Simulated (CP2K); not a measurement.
# [SiNH2F2]− (SMILES N[Si-](F)F): GFN0-xTB

Aim: the energy change on altering one bond length of [SiNH2F2]− at GFN0-xTB, from 2 runs. 

The results are computed with CP2K 2026.2.

1 further run of the same task is left out (set aside as unsound or not needed).

**1. Starting point**

[SiNH2F2]− has 6 atoms, charge -1, and is taken as a singlet. As SMILES, `N[Si-](F)F`. The coordinates come from a GFN2-xTB relaxation. This is one conformer, not always the lowest.

Bond lengths: N1–Si2 1.808 Å, Si2–F3 1.705 Å, Si2–F4 1.705 Å, N1–H5 1.013 Å, N1–H6 1.013 Å. Angles: N1–Si2–F3 95.8°, N1–Si2–F4 96.0°, F3–Si2–F4 94.3°, Si2–N1–H5 112.3°, Si2–N1–H6 112.4°, H5–N1–H6 107.5°.

**2. A single-point energy at GFN0-xTB**

Input file calc.inp:

```
&GLOBAL
   PROJECT calc
   RUN_TYPE ENERGY
   PRINT_LEVEL MEDIUM
&END GLOBAL

&FORCE_EVAL
   METHOD Quickstep
   &DFT
      CHARGE -1
      &QS
         METHOD XTB
         EPS_DEFAULT 1.0E-10
         &XTB
            GFN_TYPE 0
            CHECK_ATOMIC_CHARGES F
         &END XTB
      &END QS
      &POISSON
         PERIODIC NONE
         POISSON_SOLVER ANALYTIC
      &END POISSON
      ! self-consistent field
      &SCF
         SCF_GUESS ATOMIC
         EPS_SCF 1.0E-07
         MAX_SCF 150
         ADDED_MOS 8
         &DIAGONALIZATION
            ALGORITHM STANDARD
         &END DIAGONALIZATION
         &MIXING
            METHOD DIRECT_P_MIXING
            ALPHA 0.4
         &END MIXING
         &SMEAR ON
            METHOD FERMI_DIRAC
            ELECTRONIC_TEMPERATURE [K] 300
         &END SMEAR
      &END SCF
      ! extra output
      &PRINT
         &MOMENTS
            PERIODIC F
            REFERENCE COM
            MAX_MOMENT 1
         &END MOMENTS
         &MO ON
            ENERGIES T
            OCCUPATION_NUMBERS T
            NDIGITS 6
            &EACH
               QS_SCF 0
            &END EACH
            ADD_LAST NUMERIC
         &END MO
         &HIRSHFELD OFF
         &END HIRSHFELD
      &END PRINT
   &END DFT
   &SUBSYS
      ! box in angstrom
      &CELL
         ABC 13.4 15 14.1
         PERIODIC NONE
      &END CELL
      &COORD
         N     -0.266510     0.819350     0.078260
         Si     0.644640    -0.685540    -0.340940
         F      0.596070    -1.356640     1.225280
         F     -0.706840    -1.563700    -0.897650
         H      0.267330     1.437590     0.678000
         H     -0.534690     1.348950    -0.742950
      &END COORD
      &TOPOLOGY
         &CENTER_COORDINATES
         &END CENTER_COORDINATES
      &END TOPOLOGY
   &END SUBSYS
&END FORCE_EVAL
```

Command:

```
$ OMP_NUM_THREADS=1 cp2k.psmp -i calc.inp > calc.out 2>&1
```

Output:

```text
CP2K| version string:                                       CP2K version 2026.2
[...]
 GLOBAL| Method name                                                        CP2K
[...]
 GLOBAL| Run type                                                         ENERGY
[...]
                             - Atoms:                                          6
[...]
                             - Spherical basis functions:                     25
[...]
 Number of electrons:                                                         26
[...]
  Fermi energy:                                                -0.27608495515518
[...]
 TB_DIPOLE| Moment [Debye]          2.35286418       1.04712698      -1.50491168
 TB_DIPOLE| Derivative [a.u.]       0.00000000       0.00000000       0.00000000
[...]
 ENERGY| Total FORCE_EVAL ( QS ) energy [hartree]            -14.960804902804243
[...]
```

It took 0.22 s on 1 thread of Arm Neoverse V2, shared host.

**3. The distorted shape at the same level**

Input file job.inp:

```
&GLOBAL
  PROJECT job
  RUN_TYPE ENERGY
  PRINT_LEVEL MEDIUM
&END GLOBAL

&FORCE_EVAL
  METHOD QUICKSTEP
  &DFT
    CHARGE -1
    MULTIPLICITY 1
    # Quickstep
    &QS
      METHOD XTB
      EPS_DEFAULT 1.0E-10
      &XTB
        GFN_TYPE 0
        CHECK_ATOMIC_CHARGES F
      &END XTB
    &END QS
    # no periodic images
    &POISSON
      PERIODIC NONE
      POISSON_SOLVER ANALYTIC
    &END POISSON
    &SCF
      SCF_GUESS ATOMIC
      EPS_SCF 1.0E-07
      MAX_SCF 150
      ADDED_MOS 8
      &DIAGONALIZATION
        ALGORITHM STANDARD
      &END DIAGONALIZATION
      &MIXING
        METHOD DIRECT_P_MIXING
        ALPHA 0.4
      &END MIXING
      &SMEAR ON
        METHOD FERMI_DIRAC
        ELECTRONIC_TEMPERATURE [K] 300
      &END SMEAR
    &END SCF
    # extra output
    &PRINT
      &MOMENTS
        PERIODIC F
        REFERENCE COM
        MAX_MOMENT 1
      &END MOMENTS
      &MO ON
        ENERGIES T
        OCCUPATION_NUMBERS T
        NDIGITS 6
        &EACH
          QS_SCF 0
        &END EACH
        ADD_LAST NUMERIC
      &END MO
      &HIRSHFELD OFF
      &END HIRSHFELD
    &END PRINT
  &END DFT
  &SUBSYS
    &CELL
      ABC [angstrom] 13.4 15 14
      PERIODIC NONE
    &END CELL
    &COORD
      N     -0.271366     0.752251     0.234856
      Si     0.639784    -0.752639    -0.184344
      F      0.596070    -1.356640     1.225280
      F     -0.711696    -1.630799    -0.741054
      H      0.262474     1.370491     0.834596
      H     -0.539546     1.281851    -0.586354
    &END COORD
    &TOPOLOGY
      &CENTER_COORDINATES
      &END CENTER_COORDINATES
    &END TOPOLOGY
  &END SUBSYS
&END FORCE_EVAL
```

Command:

```
$ OMP_NUM_THREADS=1 cp2k.psmp -i job.inp -o job.out
```

Output:

```text
CP2K| version string:                                       CP2K version 2026.2
[...]
 GLOBAL| Method name                                                        CP2K
[...]
 GLOBAL| Run type                                                         ENERGY
[...]
                             - Atoms:                                          6
[...]
                             - Spherical basis functions:                     25
[...]
 Number of electrons:                                                         26
[...]
  Fermi energy:                                                -0.26528646911414
[...]
 TB_DIPOLE| Moment [Debye]          2.49790639       0.52187452      -0.40939248
 TB_DIPOLE| Derivative [a.u.]       0.00000000       0.00000000       0.00000000
[...]
 ENERGY| Total FORCE_EVAL ( QS ) energy [hartree]            -14.954354958457296
[...]
```

Run time: 0.22 s. Hardware: 1 thread of Arm Neoverse V2, shared host.

**4. What came out**

Level: GFN0-xTB.

| quantity | value |
| --- | --- |
| first shape: total energy | -14.96080 Eh |
| first shape: HOMO energy | -9.50 eV |
| first shape: LUMO energy | -6.62 eV |
| first shape: HOMO–LUMO gap | 2.89 eV |
| first shape: dispersion energy | -3.58 kJ/mol |
| distorted shape: total energy | -14.95435 Eh |
| distorted shape: HOMO energy | -9.45 eV |
| distorted shape: LUMO energy | -6.32 eV |
| distorted shape: HOMO–LUMO gap | 3.13 eV |
| distorted shape: dispersion energy | -3.60 kJ/mol |
| energy change with the Si2–F3 bond shortened from 1.705 to 1.534 Å | 0.176 eV |

**Reading.** With the Si2–F3 bond shortened from 1.705 to 1.534 Å the energy rises by 0.18 eV (4.0 kcal/mol). The first shape isn't relaxed at this level, so the change isn't measured from a minimum.
